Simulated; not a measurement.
# Y2Be2N: a trial structure relaxed, part 2 of 3

The task: take a trial cell of Y2Be2N to zero force and stress.

DFT PBE, scalar-relativistic, plane waves, PAW. The steps go on from the part before.

### Step 4. A loose first relaxation

Contents of input.yaml:

```yaml
crystal:
  lattice:
    - [4.51383794, 0.0, 0.0]
    - [-2.25691897, 3.90909832, 0.0]
    - [0.0, 0.0, 4.96906987]
  atoms:
    - { symbol: "Y", position: [0.33333333, 0.66666667, 0.0] }
    - { symbol: "Y", position: [0.66666667, 0.33333333, 0.0] }
    - { symbol: Be, position: [0.0, 0.0, 0.73445424] }
    - { symbol: Be, position: [0.0, 0.0, 0.26554576] }
    - { symbol: "N", position: [0.0, 0.0, 0.0] }
basis:
  ecutwfc: 420
kpoints:
  mp_grid: { grid: [6, 6, 4] }
hamiltonian:
  xc: pbe
scf:
  occupations: { method: gaussian, width: 0.1 }
  lower_state_search: "off"
output:
  forces: true
  stress: true
  eigenvalues: true
relax:
  adjacent_minimum: "off"
  f_tol: 0.04
  max_steps: 70
  cell: { stress_tol: 0.4 }
```

The run is started by

```console
dft run input.yaml --threads 1 --pin off --max-ram 2560MiB --backend cpu --events-out ev --progress --plain --runs-dir out
```

The program printed:

```text
Warning: RAYON_NUM_THREADS=1 ignored (pool sized by the plan → 1); use --threads N
Engine: dft, x86_64-unknown-linux-gnu
Pseudopotentials: kind: paw
Pseudopotential: Y, paw, valence charge 11, recommended cutoff 420 eV (normal), Y.paw
Pseudopotential: Be, paw, valence charge 2, recommended cutoff 420 eV (normal), Be.paw
Pseudopotential: N, paw, valence charge 5, recommended cutoff 420 eV (normal), N.paw
Functional definition: PBE
  parameter kappa = 0.804
  parameter beta = 0.06672455060314922
  exchange = pbe_x(kappa = kappa, mu = beta*pi^2/3)
  correlation = pbe_c(beta = beta)
Crystal: 5 atoms, lattice volume = 87.679 Å³
Basis set: ecut = 420 eV, 1727 PW (Γ), exchange–correlation on 64×64×72 points (8 copies of the dense FFT grid, shifted against one another)
Bands: 21, of which v1, the nominal top of the filled ones, is band 16 counted from 1 (15 counted from 0)
Symmetry: 24 space group operations
Space group: P6/mmm (ITA 191), of the structure as read, at distance tolerance 4.4e-5 Å
k-points: 21 of 144
Non-local potential: Y, projectors of the file, l = 0: 3, l = 1: 2, l = 2: 2, l = 3: 1
Non-local potential: Be, projectors of the file, l = 0: 2, l = 1: 2, l = 2: 1
Non-local potential: N, projectors of the file, l = 0: 2, l = 1: 2, l = 2: 1
PAW form: soft (Blöchl's): semilocal exchange-correlation on the pseudo side does not see the compensation charge
PAW one-centre angular grid: Y, 590 points (default); XC on 64 Gauss nodes
PAW one-centre angular grid: Be, 110 points (default); XC on 64 Gauss nodes
PAW one-centre angular grid: N, 110 points (default); XC on 64 Gauss nodes
Initial density: superposition of atomic densities (neutral atoms: chi_scale 0, normalization atom), corrected by the library's trained network
Initial wavefunctions: pseudopotential atomic-orbital guess
Functional: x = pbe(κ = 0.804, μ = 0.2195149727645171), c = pbe(β = 0.06672455060314922)
SCF iter   1: F=—  HF=-8262.207537 eV  |F-HF|=—  |Δ(HF+E_count)|=         —  Δρ=1.15e-2  dr2=4.03e-1  ethr=1.77e-3  ⟨swp⟩=6.4  Hψ=2296  notcnv=0
preconditioner: auto → Kerker (q_TF=auto, 2.294 Å⁻¹)  [metal: Δε(μ)=0.024 eV  Ē_g=5.315 eV  σ=0.100 eV  W_gap=0.14  n_scr=20 (ndim 8)  ℏωp=14.3 eV  f_vac=0.008  D(μ)=3.16/eV (n_scr^D=22)]
SCF iter   2: F=—  HF=-8262.141543 eV  |F-HF|=—  |Δ(HF+E_count)|=   6.60e-2  Δρ=6.41e-3  dr2=1.49e-1  ethr=1.30e-3  ⟨swp⟩=1.5  Hψ=623  notcnv=0  defer=1
SCF iter   3: F=—  HF=-8262.115748 eV  |F-HF|=—  |Δ(HF+E_count)|=   2.58e-2  Δρ=3.23e-3  dr2=2.53e-2  ethr=4.81e-4  ⟨swp⟩=2.0  Hψ=563  notcnv=0  defer=11
SCF iter   4: F=—  HF=-8262.111339 eV  |F-HF|=—  |Δ(HF+E_count)|=   4.41e-3  Δρ=1.39e-3  dr2=3.60e-3  ethr=8.16e-5  ⟨swp⟩=2.5  Hψ=710  notcnv=0  defer=19
SCF iter   5: F=—  HF=-8262.110708 eV  |F-HF|=—  |Δ(HF+E_count)|=   6.31e-4  Δρ=3.17e-4  dr2=8.78e-5  ethr=1.16e-5  ⟨swp⟩=2.8  Hψ=705  notcnv=0  defer=17
SCF iter   6: F=—  HF=-8262.110730 eV  |F-HF|=—  |Δ(HF+E_count)|=   2.22e-5  Δρ=7.76e-5  dr2=7.06e-6  ethr=2.83e-7  ⟨swp⟩=2.5  Hψ=591  notcnv=0  defer=17
SCF iter   7: F=—  HF=-8262.110733 eV  |F-HF|=—  |Δ(HF+E_count)|=   3.19e-6  Δρ=2.04e-5  dr2=3.59e-7  ethr=2.28e-8  ⟨swp⟩=2.4  Hψ=549  notcnv=0  defer=17
SCF iter   8: F=-8262.110734 eV  HF=-8262.110734 eV  |F-HF|=1.02e-8  |Δ(HF+E_count)|=   3.03e-7  Δρ=3.36e-6  dr2=9.40e-9  ethr=3.23e-10  ⟨swp⟩=8.6  Hψ=1944  notcnv=0
SCF 1 converged in 8 iterations: F = -8262.110734 eV  dr2 = 9.40e-9
relax step   1: F+E_penalty+E_count = -8262.11073380 eV  Δ(F+E_penalty+E_count) = +0.000e0 eV  max|allowed force component| = 1.038e1 eV/Å  Δτ_max = 0.0000 Å  P = +18.353 GPa  Ω = 87.679 Å³  (8 SCF iters, dr2 threshold 1.00e-7 eV, accepted)
Crystal: 5 atoms, lattice volume = 90.423 Å³
Basis set: ecut = 420 eV, 1773 PW (Γ), exchange–correlation on 64×64×72 points (8 copies of the dense FFT grid, shifted against one another)
Initial density: handed on by an earlier stage of this run
Initial wavefunctions: those handed on with the density
SCF iter   1: F=—  HF=-8264.618759 eV  |F-HF|=—  |Δ(HF+E_count)|=         —  Δρ=4.03e-2  dr2=2.12e0  ethr=3.10e-3  ⟨swp⟩=6.4  Hψ=2258  notcnv=0
preconditioner: auto → Kerker (q_TF=auto, 2.282 Å⁻¹)  [metal: Δε(μ)=0.071 eV  Ē_g=4.788 eV  σ=0.100 eV  W_gap=0.38  n_scr=20 (ndim 8)  ℏωp=14.1 eV  f_vac=0.000  D(μ)=1.77/eV (n_scr^D=8)]
SCF iter   2: F=—  HF=-8264.194644 eV  |F-HF|=—  |Δ(HF+E_count)|=   4.24e-1  Δρ=1.17e-2  dr2=2.57e-1  ethr=3.10e-3  ⟨swp⟩=2.0  Hψ=857  notcnv=0  defer=7
SCF iter   3: F=—  HF=-8264.149241 eV  |F-HF|=—  |Δ(HF+E_count)|=   4.54e-2  Δρ=5.24e-3  dr2=6.31e-2  ethr=8.28e-4  ⟨swp⟩=1.7  Hψ=482  notcnv=0  defer=11
SCF iter   4: F=—  HF=-8264.134456 eV  |F-HF|=—  |Δ(HF+E_count)|=   1.48e-2  Δρ=1.22e-3  dr2=2.95e-3  ethr=2.04e-4  ⟨swp⟩=1.9  Hψ=553  notcnv=0  defer=11
SCF iter   5: F=—  HF=-8264.133928 eV  |F-HF|=—  |Δ(HF+E_count)|=   5.27e-4  Δρ=5.78e-4  dr2=1.11e-3  ethr=9.51e-6  ⟨swp⟩=2.1  Hψ=639  notcnv=0  defer=11
SCF iter   6: F=—  HF=-8264.133685 eV  |F-HF|=—  |Δ(HF+E_count)|=   2.44e-4  Δρ=1.31e-4  dr2=3.49e-5  ethr=3.60e-6  ⟨swp⟩=2.0  Hψ=486  notcnv=0  defer=11
SCF iter   7: F=—  HF=-8264.133687 eV  |F-HF|=—  |Δ(HF+E_count)|=   2.25e-6  Δρ=3.87e-5  dr2=2.43e-6  ethr=1.13e-7  ⟨swp⟩=2.0  Hψ=494  notcnv=0  defer=11
SCF iter   8: F=-8264.133687 eV  HF=-8264.133687 eV  |F-HF|=1.57e-9  |Δ(HF+E_count)|=   4.49e-7  Δρ=8.42e-6  dr2=1.06e-7  ethr=1.61e-9  ⟨swp⟩=7.9  Hψ=2047  notcnv=0
SCF 2 converged in 8 iterations: F = -8264.133687 eV  dr2 = 1.06e-7
relax step   2: F+E_penalty+E_count = -8264.13368731 eV  Δ(F+E_penalty+E_count) = -2.023e0 eV  max|allowed force component| = 2.622e0 eV/Å  Δτ_max = 0.1778 Å  P = +6.109 GPa  Ω = 90.423 Å³  energy of the carried Pulay correction = -1.723e-3 eV  (8 SCF iters, dr2 threshold 5.00e-7 eV, accepted)
Crystal: 5 atoms, lattice volume = 93.812 Å³
Basis set: ecut = 420 eV, 1799 PW (Γ), exchange–correlation on 64×64×72 points (8 copies of the dense FFT grid, shifted against one another)
iter 1 solved again at ethr=3.40e-4 eV; its pass at ethr=3.10e-3 eV (dr2=1.05e-1 eV) is discarded
SCF iter   1: F=—  HF=-8264.329599 eV  |F-HF|=—  |Δ(HF+E_count)|=         —  Δρ=9.34e-3  dr2=1.05e-1  ethr=3.40e-4  ⟨swp⟩=1.0  Hψ=2445  notcnv=0
preconditioner: auto → Kerker (q_TF=auto, 2.269 Å⁻¹)  [metal: Δε(μ)=0.030 eV  Ē_g=4.698 eV  σ=0.100 eV  W_gap=0.17  n_scr=20 (ndim 8)  ℏωp=13.8 eV  f_vac=0.000  D(μ)=4.02/eV (n_scr^D=28)]
SCF iter   2: F=—  HF=-8264.307790 eV  |F-HF|=—  |Δ(HF+E_count)|=   2.18e-2  Δρ=2.84e-3  dr2=6.79e-3  ethr=3.39e-4  ⟨swp⟩=2.0  Hψ=649  notcnv=0
SCF iter   3: F=—  HF=-8264.306444 eV  |F-HF|=—  |Δ(HF+E_count)|=   1.35e-3  Δρ=1.44e-3  dr2=2.67e-3  ethr=2.19e-5  ⟨swp⟩=1.0  Hψ=554  notcnv=0  defer=1
SCF iter   4: F=—  HF=-8264.305625 eV  |F-HF|=—  |Δ(HF+E_count)|=   8.18e-4  Δρ=2.62e-4  dr2=1.63e-4  ethr=8.60e-6  ⟨swp⟩=2.1  Hψ=550  notcnv=0  defer=1
SCF iter   5: F=—  HF=-8264.305556 eV  |F-HF|=—  |Δ(HF+E_count)|=   6.90e-5  Δρ=6.38e-5  dr2=3.57e-6  ethr=5.27e-7  ⟨swp⟩=2.0  Hψ=537  notcnv=0  defer=1
SCF iter   6: F=-8264.305557 eV  HF=-8264.305557 eV  |F-HF|=9.80e-8  |Δ(HF+E_count)|=   7.01e-7  Δρ=1.62e-5  dr2=3.19e-7  ethr=1.61e-9  ⟨swp⟩=6.8  Hψ=1925  notcnv=0
SCF 3 converged in 6 iterations: F = -8264.305557 eV  dr2 = 3.19e-7
relax step   3: F+E_penalty+E_count = -8264.30555729 eV  Δ(F+E_penalty+E_count) = -1.719e-1 eV  max|allowed force component| = 8.615e-1 eV/Å  Δτ_max = 0.0229 Å  P = +2.316 GPa  Ω = 93.812 Å³  energy of the carried Pulay correction = -3.779e-3 eV  (6 SCF iters, dr2 threshold 5.00e-7 eV, accepted)
Crystal: 5 atoms, lattice volume = 96.208 Å³
Basis set: ecut = 420 eV, 1859 PW (Γ), exchange–correlation on 64×64×72 points (8 copies of the dense FFT grid, shifted against one another)
iter 1 solved again at ethr=1.12e-4 eV; its pass at ethr=3.10e-3 eV (dr2=3.48e-2 eV) is discarded
SCF iter   1: F=—  HF=-8264.353849 eV  |F-HF|=—  |Δ(HF+E_count)|=         —  Δρ=5.07e-3  dr2=3.46e-2  ethr=1.12e-4  ⟨swp⟩=1.0  Hψ=2441  notcnv=0
preconditioner: auto → Resta (q_TF=auto, 2.259 Å⁻¹)  ε∞=9.7  [insulator: Δε(μ)=0.127 eV  Ē_g=4.636 eV  σ=0.100 eV  W_gap=0.56  n_scr=20 (ndim 8)  ℏωp=13.6 eV  f_vac=0.000  D(μ)=4.34/eV (n_scr^D=28)  ε∞_Penn≈9.7]
SCF iter   2: F=—  HF=-8264.346668 eV  |F-HF|=—  |Δ(HF+E_count)|=   7.18e-3  Δρ=2.03e-3  dr2=2.66e-3  ethr=1.12e-4  ⟨swp⟩=2.0  Hψ=557  notcnv=0
preconditioner: auto → Kerker (q_TF=auto, 2.259 Å⁻¹)  [metal: Δε(μ)=0.102 eV  Ē_g=4.692 eV  σ=0.100 eV  W_gap=0.45  n_scr=20 (ndim 8)  ℏωp=13.6 eV  f_vac=0.000  D(μ)=4.29/eV (n_scr^D=28)]
SCF iter   3: F=—  HF=-8264.346057 eV  |F-HF|=—  |Δ(HF+E_count)|=   6.11e-4  Δρ=9.35e-4  dr2=7.39e-4  ethr=8.57e-6  ⟨swp⟩=2.0  Hψ=538  notcnv=0
SCF iter   4: F=—  HF=-8264.345867 eV  |F-HF|=—  |Δ(HF+E_count)|=   1.90e-4  Δρ=3.92e-4  dr2=1.58e-4  ethr=2.38e-6  ⟨swp⟩=1.3  Hψ=453  notcnv=0
SCF iter   5: F=—  HF=-8264.345793 eV  |F-HF|=—  |Δ(HF+E_count)|=   7.34e-5  Δρ=8.61e-5  dr2=1.38e-5  ethr=5.11e-7  ⟨swp⟩=2.0  Hψ=564  notcnv=0
SCF iter   6: F=-8264.345790 eV  HF=-8264.345790 eV  |F-HF|=1.13e-7  |Δ(HF+E_count)|=   3.40e-6  Δρ=1.43e-5  dr2=4.53e-7  ethr=1.61e-9  ⟨swp⟩=4.3  Hψ=1964  notcnv=0
SCF 4 converged in 6 iterations: F = -8264.345790 eV  dr2 = 4.53e-7
relax step   4: F+E_penalty+E_count = -8264.34578988 eV  Δ(F+E_penalty+E_count) = -4.023e-2 eV  max|allowed force component| = 2.402e-1 eV/Å  Δτ_max = 0.0026 Å  P = +0.313 GPa  Ω = 96.208 Å³  energy of the carried Pulay correction = -5.187e-3 eV  (6 SCF iters, dr2 threshold 5.00e-7 eV, accepted)
Crystal: 5 atoms, lattice volume = 96.365 Å³
iter 1 solved again at ethr=6.95e-6 eV; its pass at ethr=3.10e-3 eV (dr2=2.15e-3 eV) is discarded
SCF iter   1: F=—  HF=-8264.347820 eV  |F-HF|=—  |Δ(HF+E_count)|=         —  Δρ=1.37e-3  dr2=2.25e-3  ethr=6.95e-6  ⟨swp⟩=1.9  Hψ=2107  notcnv=0
preconditioner: auto → Kerker (q_TF=auto, 2.258 Å⁻¹)  [metal: Δε(μ)=0.110 eV  Ē_g=4.670 eV  σ=0.100 eV  W_gap=0.49  n_scr=20 (ndim 8)  ℏωp=13.6 eV  f_vac=0.000  D(μ)=4.30/eV (n_scr^D=28)]
SCF iter   2: F=—  HF=-8264.347365 eV  |F-HF|=—  |Δ(HF+E_count)|=   4.54e-4  Δρ=4.58e-4  dr2=1.55e-4  ethr=6.95e-6  ⟨swp⟩=2.0  Hψ=541  notcnv=0
SCF iter   3: F=—  HF=-8264.347291 eV  |F-HF|=—  |Δ(HF+E_count)|=   7.48e-5  Δρ=2.21e-4  dr2=4.79e-5  ethr=5.00e-7  ⟨swp⟩=1.3  Hψ=461  notcnv=0
SCF iter   4: F=—  HF=-8264.347275 eV  |F-HF|=—  |Δ(HF+E_count)|=   1.59e-5  Δρ=2.81e-5  dr2=1.49e-6  ethr=1.54e-7  ⟨swp⟩=2.0  Hψ=572  notcnv=0
SCF iter   5: F=-8264.347274 eV  HF=-8264.347274 eV  |F-HF|=8.30e-8  |Δ(HF+E_count)|=   3.31e-7  Δρ=8.45e-6  dr2=1.91e-7  ethr=1.61e-9  ⟨swp⟩=4.9  Hψ=1676  notcnv=0
SCF 5 converged in 5 iterations: F = -8264.347274 eV  dr2 = 1.91e-7
relax step   5: F+E_penalty+E_count = -8264.34727427 eV  Δ(F+E_penalty+E_count) = -1.484e-3 eV  max|allowed force component| = 2.448e-2 eV/Å  Δτ_max = 0.0052 Å  P = +0.017 GPa  Ω = 96.365 Å³  energy of the carried Pulay correction = -5.278e-3 eV  (5 SCF iters, dr2 threshold 5.00e-7 eV, accepted)
Initial wavefunctions: pseudopotential atomic-orbital guess (no wavefunctions were taken with the density)
iter 1 solved again at ethr=1.73e-6 eV; its pass at ethr=3.10e-3 eV (dr2=5.35e-4 eV) is discarded
SCF iter   1: F=—  HF=-8264.358011 eV  |F-HF|=—  |Δ(HF+E_count)|=         —  Δρ=3.84e-4  dr2=2.78e-5  ethr=1.73e-6  ⟨swp⟩=2.8  Hψ=3174  notcnv=0
preconditioner: auto → Kerker (q_TF=auto, 2.258 Å⁻¹)  [metal: Δε(μ)=0.105 eV  Ē_g=4.680 eV  σ=0.100 eV  W_gap=0.46  n_scr=20 (ndim 8)  ℏωp=13.6 eV  f_vac=0.000  D(μ)=4.29/eV (n_scr^D=28)]
SCF iter   2: F=—  HF=-8264.358029 eV  |F-HF|=—  |Δ(HF+E_count)|=   1.83e-5  Δρ=1.89e-4  dr2=5.85e-6  ethr=8.97e-8  ⟨swp⟩=2.0  Hψ=572  notcnv=0
SCF iter   3: F=—  HF=-8264.358047 eV  |F-HF|=—  |Δ(HF+E_count)|=   1.73e-5  Δρ=8.68e-5  dr2=9.46e-7  ethr=1.89e-8  ⟨swp⟩=2.0  Hψ=525  notcnv=0
SCF iter   4: F=—  HF=-8264.358054 eV  |F-HF|=—  |Δ(HF+E_count)|=   7.18e-6  Δρ=3.22e-6  dr2=1.53e-8  ethr=3.05e-9  ⟨swp⟩=2.0  Hψ=586  notcnv=0
SCF iter   5: F=-8264.358054 eV  HF=-8264.358054 eV  |F-HF|=7.24e-10  |Δ(HF+E_count)|=   1.60e-9  Δρ=8.40e-7  dr2=2.12e-9  ethr=1.03e-11  ⟨swp⟩=4.1  Hψ=1447  notcnv=0
SCF 6 converged in 5 iterations: F = -8264.358054 eV  dr2 = 2.12e-9
relax step   6: F+E_penalty+E_count = -8264.35805387 eV  Δ(F+E_penalty+E_count) = -1.078e-2 eV  max|allowed force component| = 2.414e-2 eV/Å  Δτ_max = 0.0000 Å  P = +0.167 GPa  Ω = 96.365 Å³  stress off target by 1.72e-1 GPa  SCF on the basis re-selected at this cell (its energy is not comparable with the rows above)  (5 SCF iters)
basis re-selected at this cell: Δ(F+E_penalty+E_count) = -1.078e-2 eV, ΔP = +0.150 GPa vs the last step (what re-selecting the basis moved, of the pressure what is left beyond the Pulay correction that the steps carried, after the strain that the cell walked since its last selection, with what the two solves' SCF thresholds leave and, on support functions, any second-order correction that the steps lacked; it is no measure of the basis error at this ecutwfc). This SCF's stress stands 1.72e-1 GPa from its target on what of the cell is left free (relax.cell.stress_tol is 4.00e-1 GPa) and its largest allowed force component is 2.41e-2 eV/Å (relax.f_tol is 4.00e-2 eV/Å): within both
SCF converged after 5 iterations
Free energy (F): -8264.358054 eV
Harris-Foulkes:  -8264.358054 eV  (|F-HF|=7.24e-10)
Internal energy: -8264.336577 eV  (E = F + TS)
E sigma→0 (E₀):  -8264.347315 eV
Entropy (-TS):   -0.021477 eV (-4.295 meV/atom)
Fermi energy:    8.077184 eV
--- Per-component energies (eV) ---
  E_band       = -276.941669
  E_kinetic    = 788.124399
  E_local      = -1987.668476  (includes V_loc(G=0)·N_el)
  E_nonlocal   = 158.019421
  E_hartree    = 704.594978
  E_xc         = -445.630531
  E_vxc        = -515.463825  (∫ρ·V_xc dr)
  E_paw        = -5897.961501  (= ΣΔE_a)
  E_vpaw       = -129.144586  (= ΣTr[D̂ρ^β])
  E_aug_tail   = 0.000101  (compensation charges beyond the density's cutoff)
  E_ewald      = -1583.814969
  E_smearing   = -0.021477  (= −TS)
  E_closure    = 0.000000  (closes the sum)
  Σ components = -8264.358054   (vs F -8264.358054, Δ=0.00e0)
--- Forces (eV/Å), atoms counted from 1 ---
  atom   1  Y     -0.00000000     0.00000000     0.00000000
  atom   2  Y     -0.00000000    -0.00000000    -0.00000000
  atom   3  Be     0.00000000     0.00000000     0.02413691
  atom   4  Be     0.00000000     0.00000000    -0.02413691
  atom   5  N     -0.00000000    -0.00000000     0.00000000
  max |Σ_I F_I| component: 9.25e-18 eV/Å
--- Stress (GPa, compression-positive) ---
        0.165095       0.000000      -0.000000
        0.000000       0.165095      -0.000000
       -0.000000      -0.000000       0.171680
  P = ⅓ Tr σ = 0.1673 GPa (1.673 kbar)
--- Band table (eV; the first three rows and the last of 21) ---
  k-point 0: bands = ["-35.3543", "-34.7564", "-16.1224", "-16.1224", "-15.2164", "-14.6742", "-14.4931", "-14.4931", "-7.8353", "1.8446", "2.8275", "2.8275", "3.7146", "8.3890", "8.3890", "8.4319", "9.7079", "9.9386", "9.9386", "10.1016", "10.1016"]
  k-point 1: bands = ["-35.3542", "-34.7563", "-16.1220", "-16.1220", "-15.2225", "-14.6771", "-14.4928", "-14.4928", "-7.8311", "1.7106", "2.8899", "2.8899", "4.2405", "8.1588", "8.1588", "8.1676", "9.0001", "9.0001", "9.2727", "10.0033", "10.0033"]
  k-point 2: bands = ["-35.3541", "-34.7562", "-16.1216", "-16.1216", "-15.2287", "-14.6800", "-14.4925", "-14.4925", "-7.8268", "1.6071", "2.9565", "2.9565", "4.9156", "7.4744", "7.9662", "7.9662", "8.4092", "8.4092", "9.1949", "10.0460", "10.0460"]
  k-point 20: bands = ["-35.0631", "-35.0631", "-16.4174", "-15.3150", "-15.3150", "-14.9579", "-14.9579", "-14.1694", "-7.6151", "1.4524", "3.2586", "3.2586", "5.4230", "6.5862", "6.5862", "7.4009", "8.1975", "8.1975", "8.8901", "10.4034", "10.4034"]
--- Relaxed structure (5 steps of the walk, 5 accepted, 1 SCFs on fresh bases) ---
  F+E_penalty+E_count = -8264.35805387 eV   max|allowed force component| = 2.414e-2 eV/Å   (the final SCF, on the basis selected at the relaxed cell)
  cell:  # Å, volume = 96.3647 Å³
    - [4.767101839879759, -1.0436445815231883e-33, 0.0]
    - [-2.3835509199398794, 4.128431295763408, 0.0]
    - [0.0, 0.0, 4.896415786667862]
  atoms:
    - { symbol: Y, position: [0.33333333333333337, 0.6666666666666667, 1.117133642382409e-18] }
    - { symbol: Y, position: [0.6666666666666667, 0.33333333333333337, 1.117133642382409e-18] }
    - { symbol: Be, position: [7.005303694869577e-35, -9.340369274935609e-36, 0.6925066274062286] }
    - { symbol: Be, position: [1.2488985827954502e-34, -1.3446026099083127e-35, 0.3074933725937717] }
    - { symbol: N, position: [4.294506785166247e-35, 5.788976122048001e-35, 1.117133642382409e-18] }
```

Wall time 8.2 s (1 thread of Intel Xeon 6975P-C (Granite Rapids), shared host); peak memory 0.45 GiB.

Relaxation path:

```
step  E - E(step 1) (eV/cell)  largest force component (eV/Å)  pressure (GPa)  volume (Å³)
   1                   0.0000                         10.3814           18.35        87.68
   2                  -2.0230                          2.6217            6.11        90.42
   3                  -2.1948                          0.8615            2.32        93.81
   4                  -2.2351                          0.2402            0.31        96.21
   5                  -2.2365                          0.0245            0.02        96.36
   6                  -2.2473                          0.0241            0.17        96.36
```

Step 1 is the start. Step 6 repeats the geometry before it on a plane-wave basis chosen anew for that cell, so its energy need not be comparable with the rows above.

|  | before | after | change |
| --- | --- | --- | --- |
| a (Å) | 4.514 | 4.767 | +5.6 % |
| b (Å) | 4.514 | 4.767 | +5.6 % |
| c (Å) | 4.969 | 4.896 | -1.5 % |
| volume (Å³/atom) | 17.54 | 19.27 | +9.9 % |
| shortest distance (Å) | 1.320 | 1.506 | +14.1 % |
| space group (0.01 Å) | P6/mmm | P6/mmm | same |

The run keeps the 24 symmetry operations of the start, so it could not have lowered the symmetry.

### Step 5. Spin check on a coarse mesh

Contents of input.yaml:

```yaml
crystal:
  lattice:
    - [4.7671018399, 0.0, 0.0]
    - [-2.3835509199, 4.1284312958, 0.0]
    - [0.0, 0.0, 4.8964157867]
  atoms:
    - { symbol: "Y", position: [0.3333333333, 0.6666666667, 0.0] }
    - { symbol: "Y", position: [0.6666666667, 0.3333333333, 0.0] }
    - { symbol: Be, position: [0.0, 0.0, 0.6925066274] }
    - { symbol: Be, position: [0.0, 0.0, 0.3074933726] }
    - { symbol: "N", position: [0.0, 0.0, 0.0], spin: 1.0 }
basis:
  ecutwfc: 420
kpoints:
  mp_grid: { grid: [6, 6, 4] }
hamiltonian:
  xc: pbe
scf:
  occupations: { method: gaussian, width: 0.1 }
  lower_state_search: "off"
output:
  forces: true
  stress: true
  eigenvalues: true
  populations: true
magnetization:
  spin_polarized: true
```

The run is started by

```console
dft run input.yaml --threads 1 --pin off --max-ram 2560MiB --backend cpu --events-out ev --progress --plain --runs-dir out
```

The program printed, shortened:

```text
[...]
SCF converged after 17 iterations
Magnetization: 0.0001 μB (15.5000 up, 15.5000 down)
Absolute magnetization: 0.0001 μB (∫|ρ↑−ρ↓|, with the PAW one-centre terms)
Spin contamination: 0.0000 ħ² per cell (⟨S²⟩ above its minimum at these occupations)
[...]
       -0.000000       0.165043       0.000000
        0.000000       0.000000       0.171660
  P = ⅓ Tr σ = 0.1672 GPa (1.672 kbar)
--- Band table (eV; the first three rows and the last of 42) ---
[... band rows left out ...]
[...]
--- Löwdin populations: 5 sites ---
  site symbol       q [e]    m [muB]
     0      Y     11.0705     0.0000
     1      Y     11.0705     0.0000
     2     Be      0.8303    -0.0000
     3     Be      0.8303    -0.0000
     4      N      6.3224     0.0000
  spilling = 0.028260 (of n_electrons = 31.000000)
```

It took 5 s on 1 thread of Intel Xeon 6975P-C (Granite Rapids), shared host; peak memory 0.46 GiB.

By site:

```csv
atom,Löwdin electrons
Y1,11.07
Y2,11.07
Be3,0.83
Be4,0.83
N5,6.32
```

The Löwdin counts miss 0.88 of the 31 electrons, which the atomic orbitals do not span, so they are no charges.

The same cell is solved with trial moments on N. The largest site moment that stays is 0.00 μB and the cell's total 0.00 μB. The workflow keeps spin only above 0.25 μB on a site, so the next run goes without spin.

(Continued in part 3 of 3.)
